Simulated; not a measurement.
**Au3OF: response properties**

Aim: for Au3OF, find the volume at zero pressure.

Method: DFT PBEsol, scalar-relativistic, plane waves, PAW.

## 1. The system as given

Symmetry: Pm-3m, No. 221, cubic system. Conventional cell: a = 5.060 Å, b = 5.060 Å, c = 5.060 Å, α = 90.00°, β = 90.00°, γ = 90.00°. O (site symmetry m-3m) has 12 Au at 3.58 Å as nearest neighbours. Around F (site symmetry m-3m) lie 6 Au at 2.53 Å. Au (site symmetry 4/mmm) is surrounded by 2 F at 2.53 Å and 4 O at 3.58 Å and 8 Au at 3.58 Å.

Coordinates:

```cif
data_structure
_symmetry_space_group_name_H-M 'Pm-3m'
_symmetry_Int_Tables_number 221
_cell_length_a 5.0600
_cell_length_b 5.0600
_cell_length_c 5.0600
_cell_angle_alpha 90.000
_cell_angle_beta 90.000
_cell_angle_gamma 90.000
_cell_volume 129.55
loop_
_atom_site_label
_atom_site_type_symbol
_atom_site_symmetry_multiplicity
_atom_site_Wyckoff_symbol
_atom_site_fract_x
_atom_site_fract_y
_atom_site_fract_z
_atom_site_occupancy
O1 O 1 a 0.00000 0.00000 0.00000 1
F1 F 1 b 0.50000 0.50000 0.50000 1
Au1 Au 3 c 0.50000 0.50000 0.00000 1
```

The cell was made up by rule, so the compound may not exist in this form.

The cell is the ideal cubic antiperovskite prototype; whether it is the stable structure of this composition wasn't checked.

## 2. Coarse point 1 of the search for the rest volume

Contents of input.yaml:

```yaml
crystal:
  lattice:
    - [5.06, 0.0, 0.0]
    - [0.0, 5.06, 0.0]
    - [0.0, 0.0, 5.06]
  atoms:
    - { symbol: O, position: [0.0, 0.0, 0.0] }
    - { symbol: F, position: [0.5, 0.5, 0.5] }
    - { symbol: Au, position: [0.5, 0.5, 0.0] }
    - { symbol: Au, position: [0.5, 0.0, 0.5] }
    - { symbol: Au, position: [0.0, 0.5, 0.5] }
basis:
  ecutwfc: 420
kpoints:
  mp_grid: { grid: [4, 4, 4] }
hamiltonian:
  xc: pbesol
scf:
  occupations: { method: gaussian, width: 0.05 }
output:
  forces: true
  stress: true
  eigenvalues: true
```

Started as:

```console
$ dft run input.yaml --threads 1 --pin off --max-ram 1228MiB --backend cpu --events-out ev --progress --plain --runs-dir out
```

Standard output:

```text
[... 41 lines left out ...]
SCF 1 converged in 9 iterations: F = -40369.821974 eV  dr2 = 5.07e-8
SCF converged after 9 iterations
Free energy (F): -40369.821974 eV
Harris-Foulkes:  -40369.821974 eV  (|F-HF|=4.49e-8)
Internal energy: -40369.813434 eV  (E = F + TS)
E sigma→0 (E₀):  -40369.817704 eV
Entropy (-TS):   -0.008540 eV (-1.708 meV/atom)
Fermi energy:    4.814074 eV
--- Per-component energies (eV) ---
  E_band       = -1412.574875
  E_kinetic    = 2176.723513
  E_local      = -9781.791750  (includes V_loc(G=0)·N_el)
  E_nonlocal   = 367.721639
  E_hartree    = 4008.606334
  E_xc         = -811.872552
  E_vxc        = -992.419272  (∫ρ·V_xc dr)
  E_paw        = -29047.770256  (= ΣΔE_a)
  E_vpaw       = -1200.038827  (= ΣTr[D̂ρ^β])
  E_aug_tail   = 0.008333  (compensation charges beyond the density's cutoff)
  E_ewald      = -7282.444863
  E_core_change = 1.006168  (= ΣΔE_core)
  E_smearing   = -0.008540  (= −TS)
  E_closure    = -0.000000  (closes the sum)
  Σ components = -40369.821974   (vs F -40369.821974, Δ=0.00e0)
--- Forces (eV/Å), atoms counted from 1 ---
  atom   1  O     -0.00000000     0.00000000     0.00000000
  atom   2  F      0.00000000    -0.00000000     0.00000000
  atom   3  Au     0.00000000     0.00000000    -0.00000000
  atom   4  Au     0.00000000    -0.00000000     0.00000000
  atom   5  Au     0.00000000     0.00000000     0.00000000
  max |Σ_I F_I| component: 1.92e-28 eV/Å
--- Stress (GPa, compression-positive) ---
      -10.729053       0.000000       0.000000
        0.000000     -10.729053       0.000000
        0.000000       0.000000     -10.729053
  P = ⅓ Tr σ = -10.7291 GPa (-107.291 kbar)
--- Band table (eV; the first three rows and the last of 10) ---
  k-point 0: bands = ["-98.1950", "-98.1948", "-98.1948", "-49.7116", "-49.7116", "-49.7116", "-49.6225", "-49.6225", "-49.6225", "-49.6218", "-49.6218", "-49.6218", "-17.7608", "-10.0183", "0.3763", "0.3763", "0.3763", "2.3716", "2.5488", "2.5488", "2.5488", "2.8557", "2.8557", "3.1108", "3.4951", "3.4951", "3.4951", "3.5177", "3.5177", "3.9024", "3.9207", "3.9207", "3.9207", "4.4958", "4.4958", "4.4958", "7.3752", "7.3752", "10.3082", "10.3082", "10.3082", "14.0312"]
  k-point 1: bands = ["-98.1950", "-98.1948", "-98.1948", "-49.7115", "-49.7115", "-49.7115", "-49.6226", "-49.6224", "-49.6224", "-49.6219", "-49.6219", "-49.6218", "-17.7520", "-10.0161", "-0.1070", "0.3187", "0.3187", "2.5287", "2.5780", "2.7271", "2.7271", "2.9632", "3.0099", "3.2196", "3.4254", "3.4254", "3.4612", "3.5205", "3.7455", "3.7455", "3.7486", "3.7941", "3.9208", "4.6308", "4.6308", "4.7214", "6.6374", "7.3907", "10.6477", "10.6477", "11.3100", "12.8234"]
  k-point 2: bands = ["-98.1949", "-98.1948", "-98.1948", "-49.7115", "-49.7115", "-49.7114", "-49.6227", "-49.6222", "-49.6222", "-49.6221", "-49.6221", "-49.6218", "-17.7431", "-10.0139", "-0.4660", "0.2653", "0.2653", "2.5107", "2.6095", "2.9591", "2.9591", "3.2388", "3.2553", "3.4249", "3.4311", "3.4311", "3.4617", "3.4617", "3.4891", "3.5063", "3.5479", "3.6123", "3.9210", "4.7417", "4.7417", "5.3343", "5.8184", "7.4095", "11.2071", "11.2071", "12.0769", "12.4950"]
  k-point 9: bands = ["-98.1948", "-98.1948", "-98.1948", "-49.7191", "-49.7076", "-49.7076", "-49.6258", "-49.6258", "-49.6258", "-49.6187", "-49.6187", "-49.6187", "-17.7079", "-10.0093", "-0.6360", "-0.6360", "-0.6360", "2.9760", "3.0016", "3.0016", "3.0016", "3.0396", "3.0396", "3.0396", "3.6258", "3.6258", "3.8662", "3.8662", "3.8662", "4.2497", "4.2497", "4.2497", "4.2998", "4.2998", "4.2998", "6.9090", "6.9090", "6.9090", "9.0521", "9.0521", "9.0521", "9.2154"]
```

Run time: 3.7 s. Hardware: 1 thread of Arm Neoverse V2, shared host; peak memory 0.37 GiB.

## 3. Seeking zero pressure, try 2

Edit input.yaml of step 2 so:

```diff
@@ -2,5 +2,5 @@
   lattice:
-    - [5.06, 0.0, 0.0]
-    - [0.0, 5.06, 0.0]
-    - [0.0, 0.0, 5.06]
+    - [4.9044653539, 0.0, 0.0]
+    - [0.0, 4.9044653539, 0.0]
+    - [0.0, 0.0, 4.9044653539]
   atoms:
```

Started as:

```console
$ dft run input.yaml --threads 1 --pin off --max-ram 1228MiB --backend cpu --events-out ev --progress --plain --runs-dir out
```

Standard output:

```text
[... 41 lines left out ...]
SCF 1 converged in 9 iterations: F = -40370.600967 eV  dr2 = 9.29e-9
SCF converged after 9 iterations
Free energy (F): -40370.600967 eV
Harris-Foulkes:  -40370.600967 eV  (|F-HF|=6.65e-9)
Internal energy: -40370.590338 eV  (E = F + TS)
E sigma→0 (E₀):  -40370.595653 eV
Entropy (-TS):   -0.010629 eV (-2.126 meV/atom)
Fermi energy:    5.954051 eV
--- Per-component energies (eV) ---
  E_band       = -1342.410970
  E_kinetic    = 2177.519629
  E_local      = -9391.058974  (includes V_loc(G=0)·N_el)
  E_nonlocal   = 367.036163
  E_hartree    = 3848.925180
  E_xc         = -813.325240
  E_vxc        = -994.452500  (∫ρ·V_xc dr)
  E_paw        = -29047.309344  (= ΣΔE_a)
  E_vpaw       = -1199.320086  (= ΣTr[D̂ρ^β])
  E_aug_tail   = 0.008131  (compensation charges beyond the density's cutoff)
  E_ewald      = -7513.392051
  E_core_change = 1.006168  (= ΣΔE_core)
  E_smearing   = -0.010629  (= −TS)
  E_closure    = 0.000000  (closes the sum)
  Σ components = -40370.600967   (vs F -40370.600967, Δ=0.00e0)
--- Forces (eV/Å), atoms counted from 1 ---
  atom   1  O     -0.00000000    -0.00000000     0.00000000
  atom   2  F      0.00000000     0.00000000     0.00000000
  atom   3  Au     0.00000000    -0.00000000     0.00000000
  atom   4  Au     0.00000000    -0.00000000    -0.00000000
  atom   5  Au     0.00000000     0.00000000     0.00000000
  max |Σ_I F_I| component: 3.62e-28 eV/Å
--- Stress (GPa, compression-positive) ---
      -10.686922      -0.000000       0.000000
       -0.000000     -10.686922       0.000000
        0.000000       0.000000     -10.686922
  P = ⅓ Tr σ = -10.6869 GPa (-106.869 kbar)
--- Band table (eV; the first three rows and the last of 10) ---
  k-point 0: bands = ["-97.1460", "-97.1455", "-97.1455", "-48.6732", "-48.6732", "-48.6732", "-48.5622", "-48.5622", "-48.5622", "-48.5611", "-48.5611", "-48.5611", "-17.1391", "-8.9603", "1.0027", "1.0027", "1.0027", "3.2477", "3.4482", "3.4482", "3.4482", "3.8147", "3.8147", "4.1796", "4.5958", "4.5958", "4.5958", "4.6073", "4.6073", "5.0932", "5.1079", "5.1079", "5.1079", "5.5255", "5.5255", "5.5255", "8.8742", "8.8742", "11.5940", "11.5940", "11.5940", "15.5640"]
  k-point 1: bands = ["-97.1459", "-97.1455", "-97.1455", "-48.6731", "-48.6731", "-48.6731", "-48.5624", "-48.5621", "-48.5621", "-48.5613", "-48.5613", "-48.5611", "-17.1258", "-8.9568", "0.4619", "0.9358", "0.9358", "3.3917", "3.4834", "3.6557", "3.6557", "3.9305", "3.9996", "4.2985", "4.4953", "4.4953", "4.5532", "4.6111", "4.8563", "4.8901", "4.8901", "4.9597", "5.1080", "5.7140", "5.7140", "5.8277", "7.9826", "8.8865", "11.9557", "11.9557", "12.8005", "14.2549"]
  k-point 2: bands = ["-97.1458", "-97.1456", "-97.1455", "-48.6730", "-48.6730", "-48.6729", "-48.5627", "-48.5619", "-48.5619", "-48.5616", "-48.5616", "-48.5611", "-17.1125", "-8.9533", "0.0570", "0.8745", "0.8745", "3.3586", "3.5217", "3.9180", "3.9180", "4.2952", "4.3079", "4.5077", "4.5098", "4.5098", "4.5378", "4.5430", "4.5430", "4.5833", "4.5968", "4.7342", "5.1082", "5.8594", "5.8594", "6.5398", "7.0922", "8.9024", "12.5301", "12.5301", "13.4481", "13.9818"]
  k-point 9: bands = ["-97.1456", "-97.1456", "-97.1456", "-48.6852", "-48.6667", "-48.6667", "-48.5675", "-48.5675", "-48.5675", "-48.5563", "-48.5563", "-48.5563", "-17.0594", "-8.9466", "-0.1407", "-0.1407", "-0.1407", "3.9673", "3.9881", "3.9881", "3.9881", "4.0492", "4.0492", "4.0492", "4.7558", "4.7558", "5.0450", "5.0450", "5.0450", "5.2767", "5.2767", "5.2767", "5.4720", "5.4720", "5.4720", "8.3592", "8.3592", "8.3592", "10.2247", "10.2247", "10.2247", "10.4702"]
```

It took 3.6 s on 1 thread of Arm Neoverse V2, shared host; peak memory 0.36 GiB.

## 4. Coarse point 3 of the search for the rest volume

Edit input.yaml of step 3 so:

```diff
@@ -2,5 +2,5 @@
   lattice:
-    - [4.9044653539, 0.0, 0.0]
-    - [0.0, 4.9044653539, 0.0]
-    - [0.0, 0.0, 4.9044653539]
+    - [4.5529023243, 0.0, 0.0]
+    - [0.0, 4.5529023243, 0.0]
+    - [0.0, 0.0, 4.5529023243]
   atoms:
```

Started as:

```console
$ dft run input.yaml --threads 1 --pin off --max-ram 1228MiB --backend cpu --events-out ev --progress --plain --runs-dir out
```

Standard output:

```text
[... 39 lines left out ...]
SCF 1 converged in 9 iterations: F = -40371.920145 eV  dr2 = 5.04e-8
SCF converged after 9 iterations
Free energy (F): -40371.920145 eV
Harris-Foulkes:  -40371.920145 eV  (|F-HF|=4.59e-8)
Internal energy: -40371.910827 eV  (E = F + TS)
E sigma→0 (E₀):  -40371.915486 eV
Entropy (-TS):   -0.009318 eV (-1.864 meV/atom)
Fermi energy:    9.317354 eV
--- Per-component energies (eV) ---
  E_band       = -1145.416895
  E_kinetic    = 2183.408506
  E_local      = -8431.948837  (includes V_loc(G=0)·N_el)
  E_nonlocal   = 365.592308
  E_hartree    = 3468.384493
  E_xc         = -818.214531
  E_vxc        = -1001.196746  (∫ρ·V_xc dr)
  E_paw        = -29046.591642  (= ΣΔE_a)
  E_vpaw       = -1198.059697  (= ΣTr[D̂ρ^β])
  E_aug_tail   = 0.008946  (compensation charges beyond the density's cutoff)
  E_ewald      = -8093.556237
  E_core_change = 1.006168  (= ΣΔE_core)
  E_smearing   = -0.009318  (= −TS)
  E_closure    = 0.000000  (closes the sum)
  Σ components = -40371.920145   (vs F -40371.920145, Δ=0.00e0)
--- Forces (eV/Å), atoms counted from 1 ---
  atom   1  O     -0.00000000    -0.00000000    -0.00000000
  atom   2  F      0.00000000    -0.00000000     0.00000000
  atom   3  Au     0.00000000    -0.00000000     0.00000000
  atom   4  Au     0.00000000    -0.00000000    -0.00000000
  atom   5  Au     0.00000000    -0.00000000     0.00000000
  max |Σ_I F_I| component: 1.86e-28 eV/Å
--- Stress (GPa, compression-positive) ---
       -5.290286      -0.000000       0.000000
        0.000000      -5.290286       0.000000
        0.000000       0.000000      -5.290286
  P = ⅓ Tr σ = -5.2903 GPa (-52.903 kbar)
--- Band table (eV; the first three rows and the last of 10) ---
  k-point 0: bands = ["-94.1971", "-94.1951", "-94.1951", "-45.7829", "-45.7829", "-45.7829", "-45.5800", "-45.5800", "-45.5800", "-45.5774", "-45.5774", "-45.5774", "-15.4180", "-5.9426", "2.8165", "2.8165", "2.8165", "5.7908", "5.8952", "5.8952", "5.8952", "6.4533", "6.4533", "7.2656", "7.6394", "7.6394", "7.6788", "7.6788", "7.6788", "8.4596", "8.4596", "8.4596", "8.4631", "8.4631", "8.4631", "8.4648", "13.1290", "13.1290", "15.2721", "15.2721", "15.2721", "19.8404"]
  k-point 1: bands = ["-94.1969", "-94.1954", "-94.1951", "-45.7824", "-45.7824", "-45.7822", "-45.5811", "-45.5799", "-45.5799", "-45.5780", "-45.5780", "-45.5775", "-15.3845", "-5.9322", "2.0998", "2.7185", "2.7185", "5.8427", "5.9487", "6.1917", "6.1917", "6.6144", "6.7287", "7.3834", "7.4617", "7.4617", "7.6069", "7.6464", "7.9515", "8.1006", "8.1006", "8.2477", "8.4600", "8.8501", "8.8501", "9.0339", "11.7791", "13.1250", "15.6869", "15.6869", "17.0818", "18.2943"]
  k-point 2: bands = ["-94.1965", "-94.1958", "-94.1951", "-45.7819", "-45.7819", "-45.7816", "-45.5821", "-45.5797", "-45.5797", "-45.5787", "-45.5787", "-45.5775", "-15.3506", "-5.9218", "1.5534", "2.6296", "2.6296", "5.7217", "6.0071", "6.5410", "6.5410", "7.1740", "7.2866", "7.4565", "7.5184", "7.5184", "7.5301", "7.5525", "7.5525", "7.5763", "7.6322", "7.8809", "8.4603", "9.0975", "9.0975", "10.0140", "10.7569", "13.1248", "16.2663", "16.2663", "17.3454", "18.2402"]
  k-point 9: bands = ["-94.1958", "-94.1958", "-94.1958", "-45.8179", "-45.7633", "-45.7633", "-45.5956", "-45.5956", "-45.5956", "-45.5639", "-45.5639", "-45.5639", "-15.2161", "-5.9063", "1.2664", "1.2664", "1.2664", "6.7152", "6.7152", "6.7152", "6.7245", "6.8461", "6.8461", "6.8461", "7.9347", "7.9347", "8.0408", "8.0408", "8.0408", "8.3734", "8.3734", "8.3734", "8.9369", "8.9369", "8.9369", "12.4913", "12.4913", "12.4913", "13.6257", "13.6257", "13.6257", "14.1092"]
```

Wall time 2.6 s (1 thread of Arm Neoverse V2, shared host); peak memory 0.33 GiB.

[end of part 1 of 2]
